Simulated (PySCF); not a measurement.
# RbCd (quartet): changing the method, part 3 of 3

PySCF 2.14.0; each run moves one setting of the base script, with the edits that it forces. The steps go on from the part before.

**5. Geometry optimisation**

Run 3 changes step after the SCF: mp2 → optimize.

Input file input.py:

```python
from pyscf import gto, scf
from pyscf.geomopt.geometric_solver import optimize

mol = gto.M(
    atom='Rb 0 0 0; Cd 0 0 3.287',
    basis='crenbl',
    ecp={'Rb': 'crenbl', 'Cd': 'crenbl'},
    charge=0,
    spin=3,
    verbose=4,
)
mf = scf.UHF(mol)
mf.kernel()
mol_eq = optimize(mf, maxsteps=30)
print('optimised geometry (angstrom)')
print(mol_eq.tostring('raw'))
print('orbital energies (hartree):', [e[max(0, n-3):n+3].round(4) for e, n in zip(mf.mo_energy, mol.nelec)])
```

Started as:

```
$ python input.py
```

Standard output:

```text
PySCF version 2.14.0

[INPUT] verbose = 4
[INPUT] num. atoms = 2
[INPUT] num. electrons = 29
[INPUT] charge = 0
[INPUT] spin (= nelec alpha-beta = 2S) = 3
[INPUT] symmetry False subgroup None
[INPUT] Mole.unit = angstrom
[INPUT] Symbol           X                Y                Z      unit          X                Y                Z       unit  Magmom
[INPUT]  1 Rb     0.000000000000   0.000000000000   0.000000000000 AA    0.000000000000   0.000000000000   0.000000000000 Bohr   0.0
[INPUT]  2 Cd     0.000000000000   0.000000000000   3.287000000000 AA    0.000000000000   0.000000000000   6.211529771445 Bohr   0.0

nuclear repulsion = 28.9783687148159
number of shells = 24
number of NR pGTOs = 60
number of NR cGTOs = 60
basis = crenbl
ecp = {'Rb': 'crenbl', 'Cd': 'crenbl'}

******** <class 'pyscf.scf.uhf.UHF'> ********
method = UHF
initial guess = minao
damping factor = 0
level_shift factor = 0
DIIS = <class 'pyscf.scf.diis.CDIIS'>
diis_start_cycle = 1
diis_space = 8
diis_damp = 0
SCF conv_tol = 1e-09
SCF conv_tol_grad = None
SCF max_cycles = 50
direct_scf = True
direct_scf_tol = 1e-13
number electrons alpha = 16  beta = 13
Set gradient conv threshold to 3.16228e-05
init E= -150.020797494201

[... the frontier-level lines of each cycle are left out ...]

cycle= 1 E= -189.02114102932  delta_E=  -39  |g|= 1.72  |ddm|= 13.3
cycle= 2 E= -189.341724388864  delta_E= -0.321  |g|= 1.15  |ddm|= 2.31
cycle= 3 E= -189.60641518303  delta_E= -0.265  |g|= 0.082  |ddm|= 0.783
cycle= 4 E= -189.608775003069  delta_E= -0.00236  |g|= 0.00977  |ddm|= 0.152
cycle= 5 E= -189.609029758168  delta_E= -0.000255  |g|= 0.00337  |ddm|= 0.0833
cycle= 6 E= -189.609108873891  delta_E= -7.91e-05  |g|= 0.00204  |ddm|= 0.048
cycle= 7 E= -189.609163076763  delta_E= -5.42e-05  |g|= 0.00125  |ddm|= 0.0434
cycle= 8 E= -189.609196066206  delta_E= -3.3e-05  |g|= 0.000567  |ddm|= 0.044
cycle= 9 E= -189.609202658666  delta_E= -6.59e-06  |g|= 0.000173  |ddm|= 0.0209
cycle= 10 E= -189.609202991344  delta_E= -3.33e-07  |g|= 6.28e-05  |ddm|= 0.00343
cycle= 11 E= -189.609203022248  delta_E= -3.09e-08  |g|= 1.28e-05  |ddm|= 0.00108
cycle= 12 E= -189.60920302312  delta_E= -8.71e-10  |g|= 4.49e-06  |ddm|= 0.000206
Extra cycle  E= -189.60920302319  delta_E= -6.97e-11  |g|= 2.5e-06  |ddm|= 6.18e-05
converged SCF energy = -189.60920302319  <S^2> = 3.7538655  2S+1 = 4.0019323
Create scanner for <class 'pyscf.grad.uhf.Gradients'>
Create scanner for <class 'pyscf.scf.uhf.UHF'>
input.py

Current date and time:

#|     Arguments passed to driver run_optimizer():      |#
logIni                    <dir>
maxiter                   30
----------------------------------------------------------
Custom engine selected.
Bonds will be generated from interatomic distances less than 1.20 times sum of covalent radii
6 internal coordinates being used (instead of 6 Cartesians)
Internal coordinate system (atoms numbered from 1):
Distance 1-2
Translation-X 1-2
Translation-Y 1-2
Translation-Z 1-2
Rotation-A 1-2
Rotation-B 1-2
Rotation-C 1-2
> ===== Optimization Info: ====
> Job type: Energy minimization
> Maximum number of optimization cycles: 30
> Initial / maximum trust radius (Angstrom): 0.100 / 0.300
> Convergence Criteria:
> Will converge when all 5 criteria are reached:
>  |Delta-E| < 1.00e-06
>  RMS-Grad  < 3.00e-04
>  Max-Grad  < 4.50e-04
>  RMS-Disp  < 1.20e-03
>  Max-Disp  < 1.80e-03
> === End Optimization Info ===

Geometry optimization cycle 1
Cartesian coordinates (Angstrom)
 Atom        New coordinates             dX        dY        dZ
  Rb   0.000000   0.000000   0.000000    0.000000  0.000000  0.000000
  Cd   0.000000   0.000000   3.287000    0.000000  0.000000  0.000000

WARN: Mole.unit (angstrom) is changed to Bohr

New geometry
   1 Rb     0.000000000000   0.000000000000   0.000000000000 AA    0.000000000000   0.000000000000   0.000000000000 Bohr
   2 Cd     0.000000000000   0.000000000000   3.287000000000 AA    0.000000000000   0.000000000000   6.211529771445 Bohr

******** <class 'pyscf.scf.hf.UHF_Scanner'> ********
method = UHF_Scanner
initial guess = minao
damping factor = 0
level_shift factor = 0
DIIS = <class 'pyscf.scf.diis.CDIIS'>
diis_start_cycle = 1
diis_space = 8
diis_damp = 0
SCF conv_tol = 1e-09
SCF conv_tol_grad = None
SCF max_cycles = 50
direct_scf = True
direct_scf_tol = 1e-13
number electrons alpha = 16  beta = 13
Set gradient conv threshold to 3.16228e-05
init E= -189.60920302319
cycle= 1 E= -189.609203023214  delta_E= -2.42e-11  |g|= 1.5e-06  |ddm|= 3.41e-05
Extra cycle  E= -189.609203023223  delta_E= -8.95e-12  |g|= 9.2e-07  |ddm|= 1.89e-05
converged SCF energy = -189.609203023223  <S^2> = 3.7538656  2S+1 = 4.0019323

******** <class 'pyscf.grad.rhf.Gradients_Scanner'> for <class 'pyscf.scf.hf.UHF_Scanner'> ********
unit = Eh/Bohr
--------------- UHF_Scanner gradients ---------------
         x                y                z
0 Rb     0.0000000000     0.0000000000     0.0182884858
1 Cd    -0.0000000000    -0.0000000000    -0.0182884858
----------------------------------------------
cycle 1: E = -189.609203023  dE = -189.609  norm(grad) = 0.0258638
Step    0 : Gradient = 1.829e-02/1.829e-02 (rms/max) Energy = -189.6092030232
Hessian Eigenvalues: 2.43746e-02 5.00000e-02 5.00000e-02 ... 5.00000e-02 5.00000e-02 5.00000e-02

Geometry optimization cycle 2
Cartesian coordinates (Angstrom)
 Atom        New coordinates             dX        dY        dZ
  Rb  -0.000000  -0.000000  -0.100000   -0.000000 -0.000000 -0.100000
  Cd   0.000000   0.000000   3.387000    0.000000  0.000000  0.100000
New geometry
   1 Rb    -0.000000000000  -0.000000000000  -0.100000000004 AA   -0.000000000000  -0.000000000000  -0.188972612464 Bohr
   2 Cd     0.000000000000   0.000000000000   3.387000000003 AA    0.000000000000   0.000000000000   6.400502383907 Bohr

******** <class 'pyscf.scf.hf.UHF_Scanner'> ********
method = UHF_Scanner
initial guess = minao
damping factor = 0
level_shift factor = 0
DIIS = <class 'pyscf.scf.diis.CDIIS'>
diis_start_cycle = 1
diis_space = 8
diis_damp = 0
SCF conv_tol = 1e-09
SCF conv_tol_grad = None
SCF max_cycles = 50
direct_scf = True
direct_scf_tol = 1e-13
number electrons alpha = 16  beta = 13
Set gradient conv threshold to 3.16228e-05
init E= -189.618341117484
cycle= 1 E= -189.614689086718  delta_E= 0.00365  |g|= 0.00435  |ddm|= 0.0781
cycle= 2 E= -189.614711009393  delta_E= -2.19e-05  |g|= 0.00238  |ddm|= 0.0156
cycle= 3 E= -189.614715092129  delta_E= -4.08e-06  |g|= 0.000823  |ddm|= 0.00679
cycle= 4 E= -189.614717280186  delta_E= -2.19e-06  |g|= 0.000267  |ddm|= 0.00749
cycle= 5 E= -189.614717828235  delta_E= -5.48e-07  |g|= 0.000113  |ddm|= 0.00433
cycle= 6 E= -189.61471796209  delta_E= -1.34e-07  |g|= 5.52e-05  |ddm|= 0.00189
[... 131 lines left out ...]
converged SCF energy = -189.621241189966  <S^2> = 3.7530891  2S+1 = 4.0015442

******** <class 'pyscf.grad.rhf.Gradients_Scanner'> for <class 'pyscf.scf.hf.UHF_Scanner'> ********
unit = Eh/Bohr
--------------- UHF_Scanner gradients ---------------
         x                y                z
0 Rb     0.0000000000     0.0000000000     0.0000770450
1 Cd    -0.0000000000    -0.0000000000    -0.0000770450
----------------------------------------------
cycle 7: E = -189.62124119  dE = -2.32629e-05  norm(grad) = 0.000108958
Step    6 : Displace = 3.231e-02/3.231e-02 (rms/max) Trust = 3.000e-01 (=) Grad = 7.704e-05/7.704e-05 (rms/max) E (change) = -189.6212411900 (-2.326e-05) Quality = 1.222
Hessian Eigenvalues: 1.92182e-03 5.00000e-02 5.00000e-02 ... 5.00000e-02 5.00000e-02 5.00000e-02

Geometry optimization cycle 8
Cartesian coordinates (Angstrom)
 Atom        New coordinates             dX        dY        dZ
  Rb  -0.000000  -0.000000  -0.554633   -0.000000 -0.000000 -0.010607
  Cd   0.000000   0.000000   3.841633    0.000000  0.000000  0.010607
New geometry
   1 Rb    -0.000000000000  -0.000000000000  -0.554632993115 AA   -0.000000000000  -0.000000000000  -1.048104456634 Bohr
   2 Cd     0.000000000000   0.000000000000   3.841632993089 AA    0.000000000000   0.000000000000   7.259634228032 Bohr

******** <class 'pyscf.scf.hf.UHF_Scanner'> ********
method = UHF_Scanner
initial guess = minao
damping factor = 0
level_shift factor = 0
DIIS = <class 'pyscf.scf.diis.CDIIS'>
diis_start_cycle = 1
diis_space = 8
diis_damp = 0
SCF conv_tol = 1e-09
SCF conv_tol_grad = None
SCF max_cycles = 50
direct_scf = True
direct_scf_tol = 1e-13
number electrons alpha = 16  beta = 13
Set gradient conv threshold to 3.16228e-05
init E= -189.621201361064
cycle= 1 E= -189.621242323284  delta_E= -4.1e-05  |g|= 0.00025  |ddm|= 0.0043
cycle= 2 E= -189.621242581287  delta_E= -2.58e-07  |g|= 0.000144  |ddm|= 0.00163
cycle= 3 E= -189.621242718541  delta_E= -1.37e-07  |g|= 0.000102  |ddm|= 0.00124
cycle= 4 E= -189.621242810752  delta_E= -9.22e-08  |g|= 6.75e-05  |ddm|= 0.00114
cycle= 5 E= -189.621242893654  delta_E= -8.29e-08  |g|= 3.22e-05  |ddm|= 0.00167
cycle= 6 E= -189.621242914245  delta_E= -2.06e-08  |g|= 1.07e-05  |ddm|= 0.000917
cycle= 7 E= -189.621242916177  delta_E= -1.93e-09  |g|= 2.9e-06  |ddm|= 0.000265
cycle= 8 E= -189.621242916268  delta_E= -9.12e-11  |g|= 8.67e-07  |ddm|= 5.78e-05
Extra cycle  E= -189.62124291627  delta_E= -2.05e-12  |g|= 4.68e-07  |ddm|= 3.88e-06
converged SCF energy = -189.62124291627  <S^2> = 3.7530808  2S+1 = 4.0015401

******** <class 'pyscf.grad.rhf.Gradients_Scanner'> for <class 'pyscf.scf.hf.UHF_Scanner'> ********
unit = Eh/Bohr
--------------- UHF_Scanner gradients ---------------
         x                y                z
0 Rb     0.0000000000     0.0000000000     0.0000098251
1 Cd    -0.0000000000    -0.0000000000    -0.0000098251
----------------------------------------------
cycle 8: E = -189.621242916  dE = -1.7263e-06  norm(grad) = 1.38949e-05
Step    7 : Displace = 1.061e-02/1.061e-02 (rms/max) Trust = 3.000e-01 (=) Grad = 9.825e-06/9.825e-06 (rms/max) E (change) = -189.6212429163 (-1.726e-06) Quality = 1.118
Hessian Eigenvalues: 1.67674e-03 5.00000e-02 5.00000e-02 ... 5.00000e-02 5.00000e-02 5.00000e-02

Geometry optimization cycle 9
Cartesian coordinates (Angstrom)
 Atom        New coordinates             dX        dY        dZ
  Rb  -0.000000  -0.000000  -0.556183   -0.000000 -0.000000 -0.001550
  Cd   0.000000   0.000000   3.843183    0.000000  0.000000  0.001550
New geometry
   1 Rb    -0.000000000000  -0.000000000000  -0.556183394036 AA   -0.000000000000  -0.000000000000  -1.051034289758 Bohr
   2 Cd     0.000000000000   0.000000000000   3.843183394009 AA    0.000000000000   0.000000000000   7.262564061153 Bohr

******** <class 'pyscf.scf.hf.UHF_Scanner'> ********
method = UHF_Scanner
initial guess = minao
damping factor = 0
level_shift factor = 0
DIIS = <class 'pyscf.scf.diis.CDIIS'>
diis_start_cycle = 1
diis_space = 8
diis_damp = 0
SCF conv_tol = 1e-09
SCF conv_tol_grad = None
SCF max_cycles = 50
direct_scf = True
direct_scf_tol = 1e-13
number electrons alpha = 16  beta = 13
Set gradient conv threshold to 3.16228e-05
init E= -189.621236370292
cycle= 1 E= -189.62124293355  delta_E= -6.56e-06  |g|= 3.63e-05  |ddm|= 0.000626
cycle= 2 E= -189.621242939024  delta_E= -5.47e-09  |g|= 2.09e-05  |ddm|= 0.000238
cycle= 3 E= -189.621242941964  delta_E= -2.94e-09  |g|= 1.49e-05  |ddm|= 0.000183
cycle= 4 E= -189.621242943929  delta_E= -1.96e-09  |g|= 9.85e-06  |ddm|= 0.000167
cycle= 5 E= -189.621242945702  delta_E= -1.77e-09  |g|= 4.66e-06  |ddm|= 0.000245
cycle= 6 E= -189.621242946131  delta_E= -4.29e-10  |g|= 1.53e-06  |ddm|= 0.000133
Extra cycle  E= -189.621242946149  delta_E= -1.73e-11  |g|= 1.08e-06  |ddm|= 1.34e-05
converged SCF energy = -189.621242946149  <S^2> = 3.7530796  2S+1 = 4.0015395

******** <class 'pyscf.grad.rhf.Gradients_Scanner'> for <class 'pyscf.scf.hf.UHF_Scanner'> ********
unit = Eh/Bohr
--------------- UHF_Scanner gradients ---------------
         x                y                z
0 Rb     0.0000000000     0.0000000000     0.0000002644
1 Cd    -0.0000000000    -0.0000000000    -0.0000002644
----------------------------------------------
cycle 9: E = -189.621242946  dE = -2.98788e-08  norm(grad) = 3.73884e-07
Step    8 : Displace = 1.550e-03/1.550e-03 (rms/max) Trust = 3.000e-01 (=) Grad = 2.644e-07/2.644e-07 (rms/max) E (change) = -189.6212429461 (-2.988e-08) Quality = 1.038
Hessian Eigenvalues: 1.63162e-03 5.00000e-02 5.00000e-02 ... 5.00000e-02 5.00000e-02 5.00000e-02

Geometry optimization cycle 10
Cartesian coordinates (Angstrom)
 Atom        New coordinates             dX        dY        dZ
  Rb  -0.000000  -0.000000  -0.556226   -0.000000 -0.000000 -0.000043
  Cd   0.000000   0.000000   3.843226    0.000000  0.000000  0.000043
New geometry
   1 Rb    -0.000000000000  -0.000000000000  -0.556226265991 AA   -0.000000000000  -0.000000000000  -1.051115306012 Bohr
   2 Cd     0.000000000000   0.000000000000   3.843226265963 AA    0.000000000000   0.000000000000   7.262645077405 Bohr

******** <class 'pyscf.scf.hf.UHF_Scanner'> ********
method = UHF_Scanner
initial guess = minao
damping factor = 0
level_shift factor = 0
DIIS = <class 'pyscf.scf.diis.CDIIS'>
diis_start_cycle = 1
diis_space = 8
diis_damp = 0
SCF conv_tol = 1e-09
SCF conv_tol_grad = None
SCF max_cycles = 50
direct_scf = True
direct_scf_tol = 1e-13
number electrons alpha = 16  beta = 13
Set gradient conv threshold to 3.16228e-05
init E= -189.621242762092
cycle= 1 E= -189.621242946174  delta_E= -1.84e-07  |g|= 1.45e-06  |ddm|= 1.99e-05
cycle= 2 E= -189.621242946188  delta_E= -1.36e-11  |g|= 1.06e-06  |ddm|= 9.37e-06
Extra cycle  E= -189.621242946196  delta_E= -8.7e-12  |g|= 8.58e-07  |ddm|= 7.47e-06
converged SCF energy = -189.621242946196  <S^2> = 3.7530796  2S+1 = 4.0015395

******** <class 'pyscf.grad.rhf.Gradients_Scanner'> for <class 'pyscf.scf.hf.UHF_Scanner'> ********
unit = Eh/Bohr
--------------- UHF_Scanner gradients ---------------
         x                y                z
0 Rb     0.0000000000    -0.0000000000    -0.0000000442
1 Cd    -0.0000000000     0.0000000000     0.0000000442
----------------------------------------------
cycle 10: E = -189.621242946  dE = -4.77201e-11  norm(grad) = 6.25599e-08
Step    9 : Displace = 4.287e-05/4.287e-05 (rms/max) Trust = 3.000e-01 (=) Grad = 4.424e-08/4.424e-08 (rms/max) E (change) = -189.6212429462 (-4.772e-11) Quality = 2.228
Hessian Eigenvalues: 1.63162e-03 5.00000e-02 5.00000e-02 ... 5.00000e-02 5.00000e-02 5.00000e-02
Converged! =D

    #| If this code has benefited your research, please support us by citing: |#
    #| Wang, L.-P.; Song, C.C. (2016) "Geometry optimization made simple with |#
    #| translation and rotation coordinates", J. Chem, Phys. 144, 214108.     |#
    #|                                     |#
optimised geometry (angstrom)
Rb         -0.00000000       -0.00000000       -0.55622627
Cd          0.00000000        0.00000000        3.84322627
orbital energies (hartree): [array([-0.3766, -0.1703, -0.1518, -0.0006,  0.0014,  0.0204]), array([-0.7468, -0.7445, -0.7425, -0.0165,  0.0075,  0.0189])]
```

It took 15 s on 1 thread, shared host.

Outcome: at the starting geometry E(SCF) = -189.609203 Eh (no change), 12 cycles, ⟨S²⟩ = 3.754, optimised bond 4.399 Å in 10 steps (a long, weak bond or none); the optimisation lowers the energy by 0.328 eV.

Step by step:

| step | energy from step 1 (hartree) |
| --- | --- |
| 1 | 0.000000 |
| 2 | -0.005515 |
| 3 | -0.009764 |
| 4 | -0.011358 |
| 5 | -0.011878 |
| 6 | -0.012015 |
| 7 | -0.012038 |
| 8 | -0.012040 |
| 9 | -0.012040 |
| 10 | -0.012040 |

The bond:

| bond | before (Å) | after (Å) | change (Å) |
| --- | --- | --- | --- |
| Rb1–Cd2 | 3.287 | 4.399 | +1.112 |

**6. Side by side**

The summary covers parts 1 to 3.

| run | E(SCF) (hartree) | from base (eV) | cycles | gap, α spin (eV) | SCF dipole (D) | after the SCF |
| --- | --- | --- | --- | --- | --- | --- |
| base | -189.609203 | 0 | 12 | 4.11 | 5.79 | MP2 correlation -6.664 eV |
| frozen orbitals 1 | -189.609203 | 0.0000 | 12 | 4.11 | 5.79 | MP2 correlation -5.871 eV, core frozen |
| NEVPT2 (ROHF) | -189.607453 | +0.0476 | 14 | n/a | 5.64 | NEVPT2 correlation -6.731 eV (from the SCF energy, the CASSCF gain included) |
| geometry optimisation | -189.609203 | 0.0000 | 12 | 4.11 | n/a | bond 4.399 Å, -0.328 eV |

SCF columns refer to the geometry typed in the script.

Wall time on 1 thread, shared host, start-up included: base 2.2 s; frozen orbitals 1 2.1 s; NEVPT2 (ROHF) 39 s; geometry optimisation 15 s.

The dearest run is “NEVPT2 (ROHF)”, at 39 s against 2.2 s.
